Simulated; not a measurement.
# Co3Si4Ni: properties of a relaxed candidate, part 3 of 4

This session takes a relaxed cell of Co3Si4Ni and sets out to compute bands, density of states and charges, tighten the relaxation, compute its phonons and get its elastic tensor.

DFT PBE, scalar-relativistic, plane waves, PAW.

## (5) Linear response at Γ

Contents of input.yaml:

```yaml
crystal:
  lattice:
    - [3.1397580392, 1.8127401491, 2.5781984604]
    - [-3.1397580392, 1.8127401491, 2.5781984604]
    - [0.0, -3.6254802982, 2.5781984605]
  atoms:
    - { symbol: Co, position: [0.6435579696, 0.1495971824, 0.8556004503] }
    - { symbol: Co, position: [0.8556004503, 0.6435579696, 0.1495971824] }
    - { symbol: Co, position: [0.1495971824, 0.8556004503, 0.6435579696] }
    - { symbol: Si, position: [0.3446323465, 0.8425532018, 0.1521567501] }
    - { symbol: Si, position: [0.6587522029, 0.6587522029, 0.6587522029] }
    - { symbol: Si, position: [0.1521567501, 0.3446323465, 0.8425532018] }
    - { symbol: Si, position: [0.8425532018, 0.1521567501, 0.3446323465] }
    - { symbol: Ni, position: [0.3531498965, 0.3531498965, 0.3531498965] }
basis:
  ecutwfc: 420
kpoints:
  mp_grid: { grid: [12, 12, 12] }
hamiltonian:
  xc: pbe
scf:
  occupations: { method: fermi_dirac, width: 0.15 }
output:
  eigenvalues: true
phonons:
  method: dfpt
  eigenvectors: true
```

Launch:

```console
$ dft run input.yaml --threads 4 --pin off --max-ram 8192MiB --backend cpu --events-out ev --progress --plain --runs-dir out
```

The log of the run:

```text
Warning: RAYON_NUM_THREADS=4 ignored (pool sized by the plan → 4); use --threads N
band count auto-derived: 52 (N_el = 85.0; filled up to band 43; 51 by the electrons, moments and atoms)
[... 10 set-up lines as earlier in the session ...]
Crystal: 8 atoms, lattice volume = 88.044 Å³
Basis set: ecut = 420 eV, 1743 PW (Γ), exchange–correlation on 60×60×60 points (8 copies of the dense FFT grid, shifted against one another)
Bands: 52, of which v1, the nominal top of the filled ones, is band 43 counted from 1 (42 counted from 0)
[... 1 set-up line as earlier in the session ...]
k-points: 868 of 1728 (irreducible under 1 space group operation, time reversal used)
[... 10 set-up lines as earlier in the session ...]
SCF iter   1: F=—  HF=-23766.066678 eV  |F-HF|=—  |Δ(HF+E_count)|=         —  Δρ=5.97e-3  dr2=1.50e-2  ethr=1.77e-3  ⟨swp⟩=7.1  Hψ=177158  notcnv=0  defer=46
preconditioner: auto → Kerker (q_TF=auto, 2.712 Å⁻¹)  [metal: Δε(μ)=0.005 eV  Ē_g=6.893 eV  σ=0.150 eV  W_gap=0.01  n_scr=26 (ndim 8)  ℏωp=28.8 eV  f_vac=0.000  D(μ)=2.92/eV (n_scr^D=20)]
SCF iter   2: F=—  HF=-23766.065953 eV  |F-HF|=—  |Δ(HF+E_count)|=   7.26e-4  Δρ=3.01e-3  dr2=4.56e-3  ethr=1.76e-5  ⟨swp⟩=2.0  Hψ=69928  notcnv=0  defer=42
SCF iter   3: F=—  HF=-23766.065791 eV  |F-HF|=—  |Δ(HF+E_count)|=   1.62e-4  Δρ=1.03e-3  dr2=6.01e-4  ethr=5.36e-6  ⟨swp⟩=2.6  Hψ=70852  notcnv=0  defer=42
SCF iter   4: F=—  HF=-23766.065716 eV  |F-HF|=—  |Δ(HF+E_count)|=   7.53e-5  Δρ=2.66e-4  dr2=8.48e-5  ethr=7.07e-7  ⟨swp⟩=2.1  Hψ=61094  notcnv=0  defer=42
SCF iter   5: F=—  HF=-23766.065710 eV  |F-HF|=—  |Δ(HF+E_count)|=   5.61e-6  Δρ=1.23e-4  dr2=9.98e-6  ethr=9.98e-8  ⟨swp⟩=1.5  Hψ=59924  notcnv=0  defer=42
SCF iter   6: F=—  HF=-23766.065706 eV  |F-HF|=—  |Δ(HF+E_count)|=   4.22e-6  Δρ=4.95e-5  dr2=1.85e-6  ethr=1.17e-8  ⟨swp⟩=2.0  Hψ=61138  notcnv=0  defer=42
SCF iter   7: F=—  HF=-23766.065713 eV  |F-HF|=—  |Δ(HF+E_count)|=   7.01e-6  Δρ=1.15e-5  dr2=1.10e-7  ethr=2.17e-9  ⟨swp⟩=1.2  Hψ=50997  notcnv=0  defer=42
SCF iter   8: F=—  HF=-23766.065713 eV  |F-HF|=—  |Δ(HF+E_count)|=   2.37e-9  Δρ=5.44e-6  dr2=2.20e-8  ethr=1.29e-10  ⟨swp⟩=2.1  Hψ=73664  notcnv=0  defer=42
SCF iter   9: F=—  HF=-23766.065713 eV  |F-HF|=—  |Δ(HF+E_count)|=   1.73e-9  Δρ=8.55e-7  dr2=4.99e-10  ethr=2.59e-11  ⟨swp⟩=2.1  Hψ=58264  notcnv=0  defer=42
SCF iter  10: F=—  HF=-23766.065713 eV  |F-HF|=—  |Δ(HF+E_count)|=  7.28e-12  Δρ=2.76e-7  dr2=4.70e-11  ethr=1.00e-12  ⟨swp⟩=1.3  Hψ=52348  notcnv=0  defer=42
SCF iter  11: F=-23766.065713 eV  HF=-23766.065713 eV  |F-HF|=1.09e-11  |Δ(HF+E_count)|=  1.09e-11  Δρ=9.00e-8  dr2=6.78e-12  ethr=1.00e-12  ⟨swp⟩=5.6  Hψ=201866  notcnv=0
SCF 1 converged in 11 iterations: F = -23766.065713 eV  dr2 = 6.78e-12
DFPT response loops at Γ: preconditioner auto → Kerker (q_TF=auto, 2.712 Å⁻¹) (partly filled bands, converged f_vac=0.000); β = 1.00, the filter's whole step (`scf.mixing.beta` (0.50) is not read by the response loops under this deck's `scf.mixing.preconditioner`; to damp them name `kerker` or `kerker_dos`, under which they read `scf.mixing.beta`, and type it under 1.00, their step now; both keys bind the ground state too); Broyden in place of MSR1
the response loops of the zone centre start from zero, take more passes and end by a threshold: the memory limit or budget leaves too little room for the subspace of the ground state's own states beside the solves, or none could be made (phonons.method)
```

It took 65 min on 4 threads of Intel Xeon at 2.70GHz, shared host.

The run hit its time limit, so its numbers aren't used.

## (6) Elastic constants, atoms relaxed

input.yaml, as its differences from that of step 5:

```diff
@@ -23,5 +23,8 @@
 output:
+  forces: true
+  stress: true
   eigenvalues: true
-phonons:
-  method: dfpt
-  eigenvectors: true
+elastic:
+  mode: relaxed_ion
+  amplitude: 0.005
+  stencil: two_point
```

Launch:

```console
$ dft run input.yaml --threads 4 --pin off --max-ram 8192MiB --backend cpu --events-out ev --progress --plain --runs-dir out
```

The log of the run:

```text
Warning: RAYON_NUM_THREADS=4 ignored (pool sized by the plan → 4); use --threads N
band count auto-derived: 54 (N_el = 85.0; filled up to band 43; 51 by the electrons, moments and atoms)
[... 10 set-up lines as earlier in the session ...]
Crystal: 8 atoms, lattice volume = 88.044 Å³
Basis set: ecut = 420 eV, 1743 PW (Γ), exchange–correlation on 60×60×60 points (8 copies of the dense FFT grid, shifted against one another)
Bands: 54, of which v1, the nominal top of the filled ones, is band 43 counted from 1 (42 counted from 0)
[... 2 set-up lines as earlier in the session ...]
k-points: 294 of 1728 (time reversal used)
[... 10 set-up lines as earlier in the session ...]
SCF iter   1: F=—  HF=-23766.066676 eV  |F-HF|=—  |Δ(HF+E_count)|=         —  Δρ=5.99e-3  dr2=1.52e-2  ethr=1.77e-3  ⟨swp⟩=6.9  Hψ=63687  notcnv=0  defer=46
preconditioner: auto → Kerker (q_TF=auto, 2.712 Å⁻¹)  [metal: Δε(μ)=0.005 eV  Ē_g=7.474 eV  σ=0.150 eV  W_gap=0.01  n_scr=26 (ndim 8)  ℏωp=28.8 eV  f_vac=0.000  D(μ)=2.92/eV (n_scr^D=20)]
SCF iter   2: F=—  HF=-23766.065707 eV  |F-HF|=—  |Δ(HF+E_count)|=   9.69e-4  Δρ=2.92e-3  dr2=4.25e-3  ethr=1.79e-5  ⟨swp⟩=2.0  Hψ=24172  notcnv=0  defer=46
SCF iter   3: F=—  HF=-23766.065537 eV  |F-HF|=—  |Δ(HF+E_count)|=   1.70e-4  Δρ=8.10e-4  dr2=4.59e-4  ethr=5.00e-6  ⟨swp⟩=1.3  Hψ=18432  notcnv=0  defer=46
SCF iter   4: F=—  HF=-23766.065498 eV  |F-HF|=—  |Δ(HF+E_count)|=   3.88e-5  Δρ=1.94e-4  dr2=5.58e-5  ethr=5.40e-7  ⟨swp⟩=3.0  Hψ=29120  notcnv=0  defer=46
SCF iter   5: F=—  HF=-23766.065708 eV  |F-HF|=—  |Δ(HF+E_count)|=   2.09e-4  Δρ=1.05e-4  dr2=6.97e-6  ethr=6.56e-8  ⟨swp⟩=2.0  Hψ=24110  notcnv=0  defer=46
SCF iter   6: F=—  HF=-23766.065713 eV  |F-HF|=—  |Δ(HF+E_count)|=   5.30e-6  Δρ=4.82e-5  dr2=1.69e-6  ethr=8.20e-9  ⟨swp⟩=2.0  Hψ=21051  notcnv=0  defer=46
SCF iter   7: F=—  HF=-23766.065713 eV  |F-HF|=—  |Δ(HF+E_count)|=   1.01e-7  Δρ=9.99e-6  dr2=9.57e-8  ethr=1.98e-9  ⟨swp⟩=1.0  Hψ=15773  notcnv=0  defer=46
SCF iter   8: F=—  HF=-23766.065713 eV  |F-HF|=—  |Δ(HF+E_count)|=   9.06e-9  Δρ=4.33e-6  dr2=1.34e-8  ethr=1.13e-10  ⟨swp⟩=2.0  Hψ=22819  notcnv=0  defer=46
SCF iter   9: F=—  HF=-23766.065713 eV  |F-HF|=—  |Δ(HF+E_count)|=  8.91e-10  Δρ=8.61e-7  dr2=5.17e-10  ethr=1.58e-11  ⟨swp⟩=2.2  Hψ=21620  notcnv=0  defer=46
SCF iter  10: F=—  HF=-23766.065713 eV  |F-HF|=—  |Δ(HF+E_count)|=  1.46e-11  Δρ=2.62e-7  dr2=4.01e-11  ethr=6.09e-13 (applied; sched 1.00e-12)  ⟨swp⟩=2.0  Hψ=25103  notcnv=0  defer=54
SCF iter  11: F=—  HF=-23766.065713 eV  |F-HF|=—  |Δ(HF+E_count)|=  1.46e-11  Δρ=8.60e-8  dr2=6.70e-12  ethr=4.72e-14 (applied; sched 1.00e-12)  ⟨swp⟩=2.1  Hψ=22488  notcnv=0  defer=84
SCF iter  12: F=—  HF=-23766.065713 eV  |F-HF|=—  |Δ(HF+E_count)|=  3.64e-12  Δρ=2.39e-8  dr2=3.71e-13  ethr=7.88e-15 (applied; sched 1.00e-12)  ⟨swp⟩=2.1  Hψ=24669  notcnv=0  defer=107
SCF iter  13: F=-23766.065713 eV  HF=-23766.065713 eV  |F-HF|=7.28e-12  |Δ(HF+E_count)|=    0.00e0  Δρ=5.99e-9  dr2=1.95e-14  ethr=1.00e-12  ⟨swp⟩=5.2  Hψ=56745  notcnv=0
SCF 1 converged in 13 iterations: F = -23766.065713 eV  dr2 = 1.95e-14
relax step   1: F+E_penalty+E_count = -23766.06571291 eV  Δ(F+E_penalty+E_count) = +0.000e0 eV  max|allowed force component| = 5.324e-4 eV/Å  Δτ_max = 0.0000 Å  (13 SCF iters, accepted)
[... 2 set-up lines as earlier in the session ...]
iter 1 solved again at ethr=8.19e-7 eV; its pass at ethr=3.10e-3 eV (dr2=6.96e-4 eV) is discarded
SCF iter   1: F=—  HF=-23766.065498 eV  |F-HF|=—  |Δ(HF+E_count)|=         —  Δρ=5.33e-5  dr2=1.85e-6  ethr=8.19e-7  ⟨swp⟩=3.0  Hψ=96795  notcnv=0
eigensolver tolerance schedule: the retry pair's looser diagonalisation over-reported the residual by 375.64 of it (diagonalisation noise at 0.11 of the residual, at the tolerance the schedule requests for it); recorded, not acted on — ethr = c·dr2/N_el stays at c = 1.0e-1
preconditioner: auto → Kerker (q_TF=auto, 2.712 Å⁻¹)  [metal: Δε(μ)=0.006 eV  Ē_g=7.482 eV  σ=0.150 eV  W_gap=0.01  n_scr=26 (ndim 8)  ℏωp=28.8 eV  f_vac=0.000  D(μ)=2.91/eV (n_scr^D=20)]
SCF iter   2: F=—  HF=-23766.065713 eV  |F-HF|=—  |Δ(HF+E_count)|=   2.15e-4  Δρ=2.45e-5  dr2=5.41e-7  ethr=2.17e-9  ⟨swp⟩=2.0  Hψ=28388  notcnv=0
SCF iter   3: F=—  HF=-23766.065713 eV  |F-HF|=—  |Δ(HF+E_count)|=   1.64e-7  Δρ=4.14e-6  dr2=2.49e-8  ethr=6.37e-10  ⟨swp⟩=2.5  Hψ=28138  notcnv=0
SCF iter   4: F=—  HF=-23766.065713 eV  |F-HF|=—  |Δ(HF+E_count)|=   2.06e-9  Δρ=1.42e-6  dr2=2.28e-9  ethr=2.93e-11  ⟨swp⟩=2.9  Hψ=29483  notcnv=0
SCF iter   5: F=—  HF=-23766.065713 eV  |F-HF|=—  |Δ(HF+E_count)|=  6.73e-10  Δρ=7.24e-7  dr2=4.17e-10  ethr=2.68e-12  ⟨swp⟩=2.1  Hψ=21846  notcnv=0
SCF iter   6: F=—  HF=-23766.065713 eV  |F-HF|=—  |Δ(HF+E_count)|=  4.37e-11  Δρ=2.30e-7  dr2=4.75e-11  ethr=4.91e-13 (applied; sched 1.00e-12)  ⟨swp⟩=2.9  Hψ=24253  notcnv=0
SCF iter   7: F=—  HF=-23766.065713 eV  |F-HF|=—  |Δ(HF+E_count)|=  3.64e-12  Δρ=8.24e-8  dr2=3.02e-12  ethr=5.58e-14 (applied; sched 1.00e-12)  ⟨swp⟩=2.0  Hψ=21698  notcnv=0
SCF iter   8: F=—  HF=-23766.065713 eV  |F-HF|=—  |Δ(HF+E_count)|=  1.09e-11  Δρ=2.32e-8  dr2=3.61e-13  ethr=3.56e-15 (applied; sched 1.00e-12)  ⟨swp⟩=2.0  Hψ=28318  notcnv=0
SCF iter   9: F=-23766.065713 eV  HF=-23766.065713 eV  |F-HF|=7.28e-12  |Δ(HF+E_count)|=  1.46e-11  Δρ=7.54e-9  dr2=2.58e-14  ethr=1.00e-12  ⟨swp⟩=4.0  Hψ=53986  notcnv=0
SCF 2 converged in 9 iterations: F = -23766.065713 eV  dr2 = 2.58e-14
relax step   2: F+E_penalty+E_count = -23766.06571293 eV  Δ(F+E_penalty+E_count) = -2.015e-8 eV  max|allowed force component| = 3.606e-4 eV/Å  Δτ_max = 0.0000 Å  (9 SCF iters, accepted)
[... 1 set-up line as earlier in the session ...]
iter 1 solved again at ethr=2.59e-11 eV; its pass at ethr=3.10e-3 eV (dr2=2.20e-8 eV) is discarded
SCF iter   1: F=—  HF=-23766.065494 eV  |F-HF|=—  |Δ(HF+E_count)|=         —  Δρ=5.79e-6  dr2=2.82e-8  ethr=2.59e-11  ⟨swp⟩=2.1  Hψ=64227  notcnv=0
SCF iter   2: F=—  HF=-23766.065713 eV  |F-HF|=—  |Δ(HF+E_count)|=   2.19e-4  Δρ=2.17e-6  dr2=3.23e-9  ethr=2.59e-11  ⟨swp⟩=3.4  Hψ=37034  notcnv=0
SCF iter   3: F=—  HF=-23766.065713 eV  |F-HF|=—  |Δ(HF+E_count)|=  1.27e-10  Δρ=1.18e-6  dr2=1.23e-9  ethr=3.81e-12  ⟨swp⟩=1.0  Hψ=15767  notcnv=0
SCF iter   4: F=—  HF=-23766.065713 eV  |F-HF|=—  |Δ(HF+E_count)|=  1.38e-10  Δρ=3.15e-7  dr2=8.85e-11  ethr=1.45e-12  ⟨swp⟩=2.0  Hψ=20906  notcnv=0
SCF iter   5: F=—  HF=-23766.065713 eV  |F-HF|=—  |Δ(HF+E_count)|=  2.18e-11  Δρ=1.32e-7  dr2=8.55e-12  ethr=1.04e-13 (applied; sched 1.00e-12)  ⟨swp⟩=2.0  Hψ=22102  notcnv=0
SCF iter   6: F=—  HF=-23766.065713 eV  |F-HF|=—  |Δ(HF+E_count)|=  3.64e-12  Δρ=7.50e-8  dr2=4.04e-12  ethr=1.01e-14 (applied; sched 1.00e-12)  ⟨swp⟩=2.5  Hψ=25904  notcnv=0
SCF iter   7: F=—  HF=-23766.065713 eV  |F-HF|=—  |Δ(HF+E_count)|=    0.00e0  Δρ=3.03e-8  dr2=5.91e-13  ethr=4.75e-15 (applied; sched 1.00e-12)  ⟨swp⟩=1.0  Hψ=15767  notcnv=0
SCF iter   8: F=—  HF=-23766.065713 eV  |F-HF|=—  |Δ(HF+E_count)|=    0.00e0  Δρ=1.45e-8  dr2=1.39e-13  ethr=6.95e-16 (applied; sched 1.00e-12)  ⟨swp⟩=1.0  Hψ=15767  notcnv=0  defer=1
iter 9 did not close the SCF: its close was put off for the readings that it lacked (scf_convergence_deferred on its scf_iter line)
SCF iter   9: F=-23766.065713 eV  HF=-23766.065713 eV  |F-HF|=3.64e-12  |Δ(HF+E_count)|=    0.00e0  Δρ=5.92e-9  dr2=2.06e-14  ethr=1.63e-16 (applied; sched 1.00e-12)  ⟨swp⟩=1.0  Hψ=15768  notcnv=0  defer=5
iter 10 did not close the SCF: its close was put off for the readings that it lacked (scf_convergence_deferred on its scf_iter line)
SCF iter  10: F=-23766.065713 eV  HF=-23766.065713 eV  |F-HF|=0.00e0  |Δ(HF+E_count)|=  3.64e-12  Δρ=7.96e-10  dr2=5.04e-16  ethr=1.18e-16 (applied; sched 1.00e-12)  ⟨swp⟩=1.0  Hψ=15767  notcnv=0  defer=61
iter 11 did not close the SCF: its close was put off for the readings that it lacked (scf_convergence_deferred on its scf_iter line)
SCF iter  11: F=-23766.065713 eV  HF=-23766.065713 eV  |F-HF|=7.28e-12  |Δ(HF+E_count)|=    0.00e0  Δρ=1.50e-10  dr2=1.38e-17  ethr=1.18e-16 (applied; sched 1.00e-12)  ⟨swp⟩=1.0  Hψ=15767  notcnv=0  defer=61
iter 12 did not close the SCF: its close was put off for the readings that it lacked (scf_convergence_deferred on its scf_iter line)
SCF iter  12: F=-23766.065713 eV  HF=-23766.065713 eV  |F-HF|=3.64e-12  |Δ(HF+E_count)|=  7.28e-12  Δρ=1.67e-10  dr2=2.25e-17  ethr=1.18e-16 (applied; sched 1.00e-12)  ⟨swp⟩=1.0  Hψ=15767  notcnv=0  defer=61
SCF iter  13: F=-23766.065713 eV  HF=-23766.065713 eV  |F-HF|=1.09e-11  |Δ(HF+E_count)|=  7.28e-12  Δρ=4.29e-11  dr2=1.13e-18  ethr=1.00e-12  ⟨swp⟩=1.2  Hψ=32871  notcnv=0
SCF 3 converged in 13 iterations: F = -23766.065713 eV  dr2 = 1.13e-18
relax step   3: F+E_penalty+E_count = -23766.06571295 eV  Δ(F+E_penalty+E_count) = -1.769e-8 eV  max|allowed force component| = 3.752e-5 eV/Å  Δτ_max = 0.0000 Å  (13 SCF iters, accepted)
[... from here on, the SCF cycles and remarks between the steps are left out ...]
relax step   1: F+E_penalty+E_count = -23766.06314990 eV  Δ(F+E_penalty+E_count) = +0.000e0 eV  max|allowed force component| = 1.694e-2 eV/Å  Δτ_max = 0.0000 Å  (14 SCF iters, accepted)
relax step   2: F+E_penalty+E_count = -23766.06322806 eV  Δ(F+E_penalty+E_count) = -7.816e-5 eV  max|allowed force component| = 5.952e-3 eV/Å  Δτ_max = 0.0016 Å  (10 SCF iters, accepted)
relax step   3: F+E_penalty+E_count = -23766.06323603 eV  Δ(F+E_penalty+E_count) = -7.971e-6 eV  max|allowed force component| = 1.552e-3 eV/Å  Δτ_max = 0.0007 Å  (10 SCF iters, accepted)
relax step   4: F+E_penalty+E_count = -23766.06323638 eV  Δ(F+E_penalty+E_count) = -3.429e-7 eV  max|allowed force component| = 7.964e-5 eV/Å  Δτ_max = 0.0002 Å  (9 SCF iters, accepted)
relax step   5: F+E_penalty+E_count = -23766.06323638 eV  Δ(F+E_penalty+E_count) = -1.055e-9 eV  max|allowed force component| = 1.219e-5 eV/Å  Δτ_max = 0.0000 Å  (11 SCF iters, accepted)
relax step   1: F+E_penalty+E_count = -23766.06322274 eV  Δ(F+E_penalty+E_count) = +0.000e0 eV  max|allowed force component| = 1.652e-2 eV/Å  Δτ_max = 0.0000 Å  (14 SCF iters, accepted)
relax step   2: F+E_penalty+E_count = -23766.06330577 eV  Δ(F+E_penalty+E_count) = -8.303e-5 eV  max|allowed force component| = 1.819e-3 eV/Å  Δτ_max = 0.0020 Å  (10 SCF iters, accepted)
relax step   3: F+E_penalty+E_count = -23766.06330625 eV  Δ(F+E_penalty+E_count) = -4.771e-7 eV  max|allowed force component| = 3.264e-4 eV/Å  Δτ_max = 0.0002 Å  (9 SCF iters, accepted)
relax step   4: F+E_penalty+E_count = -23766.06330626 eV  Δ(F+E_penalty+E_count) = -1.640e-8 eV  max|allowed force component| = 6.827e-5 eV/Å  Δτ_max = 0.0000 Å  (13 SCF iters, accepted)
relax step   5: F+E_penalty+E_count = -23766.06330627 eV  Δ(F+E_penalty+E_count) = -4.438e-10 eV  max|allowed force component| = 3.860e-6 eV/Å  Δτ_max = 0.0000 Å  (14 SCF iters, accepted)
relax step   1: F+E_penalty+E_count = -23766.06317022 eV  Δ(F+E_penalty+E_count) = +0.000e0 eV  max|allowed force component| = 1.675e-2 eV/Å  Δτ_max = 0.0000 Å  (14 SCF iters, accepted)
relax step   2: F+E_penalty+E_count = -23766.06322997 eV  Δ(F+E_penalty+E_count) = -5.974e-5 eV  max|allowed force component| = 5.125e-3 eV/Å  Δτ_max = 0.0012 Å  (10 SCF iters, accepted)
relax step   3: F+E_penalty+E_count = -23766.06323764 eV  Δ(F+E_penalty+E_count) = -7.666e-6 eV  max|allowed force component| = 1.018e-3 eV/Å  Δτ_max = 0.0006 Å  (10 SCF iters, accepted)
relax step   4: F+E_penalty+E_count = -23766.06323786 eV  Δ(F+E_penalty+E_count) = -2.243e-7 eV  max|allowed force component| = 2.145e-4 eV/Å  Δτ_max = 0.0001 Å  (9 SCF iters, accepted)
relax step   5: F+E_penalty+E_count = -23766.06323787 eV  Δ(F+E_penalty+E_count) = -8.466e-9 eV  max|allowed force component| = 1.379e-4 eV/Å  Δτ_max = 0.0000 Å  (13 SCF iters, accepted)
relax step   6: F+E_penalty+E_count = -23766.06323787 eV  Δ(F+E_penalty+E_count) = -5.959e-9 eV  max|allowed force component| = 5.146e-6 eV/Å  Δτ_max = 0.0000 Å  (13 SCF iters, accepted)
relax step   1: F+E_penalty+E_count = -23766.06323423 eV  Δ(F+E_penalty+E_count) = +0.000e0 eV  max|allowed force component| = 1.603e-2 eV/Å  Δτ_max = 0.0000 Å  (14 SCF iters, accepted)
relax step   2: F+E_penalty+E_count = -23766.06329584 eV  Δ(F+E_penalty+E_count) = -6.161e-5 eV  max|allowed force component| = 1.960e-3 eV/Å  Δτ_max = 0.0017 Å  (11 SCF iters, accepted)
relax step   3: F+E_penalty+E_count = -23766.06329639 eV  Δ(F+E_penalty+E_count) = -5.490e-7 eV  max|allowed force component| = 5.582e-4 eV/Å  Δτ_max = 0.0002 Å  (9 SCF iters, accepted)
relax step   4: F+E_penalty+E_count = -23766.06329641 eV  Δ(F+E_penalty+E_count) = -2.117e-8 eV  max|allowed force component| = 4.199e-5 eV/Å  Δτ_max = 0.0000 Å  (8 SCF iters, accepted)
relax step   1: F+E_penalty+E_count = -23766.06503381 eV  Δ(F+E_penalty+E_count) = +0.000e0 eV  max|allowed force component| = 1.254e-2 eV/Å  Δτ_max = 0.0000 Å  (13 SCF iters, accepted)
iter 1 solved again at ethr=1.10e-8 eV; its pass at ethr=3.10e-3 eV (dr2=9.35e-6 eV) is discarded
SCF iter   1: F=—  HF=-23766.064840 eV  |F-HF|=—  |Δ(HF+E_count)|=         —  Δρ=8.85e-5  dr2=8.98e-6  ethr=1.10e-8  ⟨swp⟩=2.1  Hψ=173807  notcnv=0
preconditioner: auto → Kerker (q_TF=auto, 2.712 Å⁻¹)  [metal: Δε(μ)=0.003 eV  Ē_g=7.482 eV  σ=0.150 eV  W_gap=0.01  n_scr=26 (ndim 8)  ℏωp=28.8 eV  f_vac=0.000  D(μ)=2.91/eV (n_scr^D=20)]
SCF iter   2: F=—  HF=-23766.065058 eV  |F-HF|=—  |Δ(HF+E_count)|=   2.18e-4  Δρ=4.97e-5  dr2=3.65e-6  ethr=1.06e-8  ⟨swp⟩=1.0  Hψ=46559  notcnv=0
SCF iter   3: F=—  HF=-23766.065057 eV  |F-HF|=—  |Δ(HF+E_count)|=   1.27e-6  Δρ=9.12e-6  dr2=1.28e-7  ethr=4.30e-9  ⟨swp⟩=2.0  Hψ=62350  notcnv=0
SCF iter   4: F=—  HF=-23766.065057 eV  |F-HF|=—  |Δ(HF+E_count)|=   2.30e-8  Δρ=3.52e-6  dr2=8.89e-9  ethr=1.51e-10  ⟨swp⟩=2.1  Hψ=67225  notcnv=0
SCF iter   5: F=—  HF=-23766.065057 eV  |F-HF|=—  |Δ(HF+E_count)|=   1.49e-9  Δρ=1.63e-6  dr2=1.98e-9  ethr=1.05e-11  ⟨swp⟩=2.1  Hψ=69459  notcnv=0
SCF iter   6: F=—  HF=-23766.065057 eV  |F-HF|=—  |Δ(HF+E_count)|=  2.80e-10  Δρ=6.46e-7  dr2=3.51e-10  ethr=2.33e-12  ⟨swp⟩=2.2  Hψ=67134  notcnv=0
SCF iter   7: F=—  HF=-23766.065057 eV  |F-HF|=—  |Δ(HF+E_count)|=  2.18e-11  Δρ=2.80e-7  dr2=5.62e-11  ethr=4.13e-13 (applied; sched 1.00e-12)  ⟨swp⟩=2.6  Hψ=75311  notcnv=0  defer=1
SCF iter   8: F=—  HF=-23766.065057 eV  |F-HF|=—  |Δ(HF+E_count)|=  1.46e-11  Δρ=7.96e-8  dr2=3.69e-12  ethr=6.61e-14 (applied; sched 1.00e-12)  ⟨swp⟩=2.0  Hψ=63043  notcnv=0  defer=2
SCF iter   9: F=—  HF=-23766.065057 eV  |F-HF|=—  |Δ(HF+E_count)|=  7.28e-12  Δρ=2.07e-8  dr2=2.96e-13  ethr=4.34e-15 (applied; sched 1.00e-12)  ⟨swp⟩=2.5  Hψ=81422  notcnv=0  defer=313
SCF iter  10: F=-23766.065057 eV  HF=-23766.065057 eV  |F-HF|=7.28e-12  |Δ(HF+E_count)|=  3.64e-12  Δρ=6.50e-9  dr2=2.72e-14  ethr=1.00e-12  ⟨swp⟩=4.0  Hψ=160876  notcnv=0
SCF 30 converged in 10 iterations: F = -23766.065057 eV  dr2 = 2.72e-14
relax step   2: F+E_penalty+E_count = -23766.06505668 eV  Δ(F+E_penalty+E_count) = -2.287e-5 eV  max|allowed force component| = 4.288e-3 eV/Å  Δτ_max = 0.0009 Å  (10 SCF iters, accepted)
SCF iter   1: F=—  HF=-23766.064842 eV  |F-HF|=—  |Δ(HF+E_count)|=         —  Δρ=3.70e-5  dr2=1.19e-6  ethr=2.93e-8  ⟨swp⟩=7.3  Hψ=126477  notcnv=0
SCF iter   2: F=—  HF=-23766.065060 eV  |F-HF|=—  |Δ(HF+E_count)|=   2.18e-4  Δρ=2.03e-5  dr2=4.66e-7  ethr=1.40e-9  ⟨swp⟩=2.1  Hψ=73875  notcnv=0
SCF iter   3: F=—  HF=-23766.065060 eV  |F-HF|=—  |Δ(HF+E_count)|=   1.18e-7  Δρ=5.12e-6  dr2=2.87e-8  ethr=5.48e-10  ⟨swp⟩=2.3  Hψ=65458  notcnv=0
SCF iter   4: F=—  HF=-23766.065060 eV  |F-HF|=—  |Δ(HF+E_count)|=   5.57e-9  Δρ=1.60e-6  dr2=2.01e-9  ethr=3.38e-11  ⟨swp⟩=2.5  Hψ=74197  notcnv=0
SCF iter   5: F=—  HF=-23766.065060 eV  |F-HF|=—  |Δ(HF+E_count)|=  2.29e-10  Δρ=8.23e-7  dr2=5.05e-10  ethr=2.37e-12  ⟨swp⟩=2.0  Hψ=66936  notcnv=0
SCF iter   6: F=—  HF=-23766.065060 eV  |F-HF|=—  |Δ(HF+E_count)|=  9.09e-11  Δρ=2.96e-7  dr2=7.31e-11  ethr=5.94e-13 (applied; sched 1.00e-12)  ⟨swp⟩=2.3  Hψ=69686  notcnv=0  defer=1
SCF iter   7: F=—  HF=-23766.065060 eV  |F-HF|=—  |Δ(HF+E_count)|=  3.64e-12  Δρ=1.12e-7  dr2=1.07e-11  ethr=8.60e-14 (applied; sched 1.00e-12)  ⟨swp⟩=2.4  Hψ=77937  notcnv=0  defer=56
SCF iter   8: F=—  HF=-23766.065060 eV  |F-HF|=—  |Δ(HF+E_count)|=  3.64e-12  Δρ=4.84e-8  dr2=1.24e-12  ethr=1.26e-14 (applied; sched 1.00e-12)  ⟨swp⟩=2.5  Hψ=74236  notcnv=0  defer=313
```

Run time: 39 min. Hardware: 4 threads of Intel Xeon at 2.70GHz, shared host.

Time ran out before the run ended; nothing from it is used below.

(Part 3 of 4 ends here.)
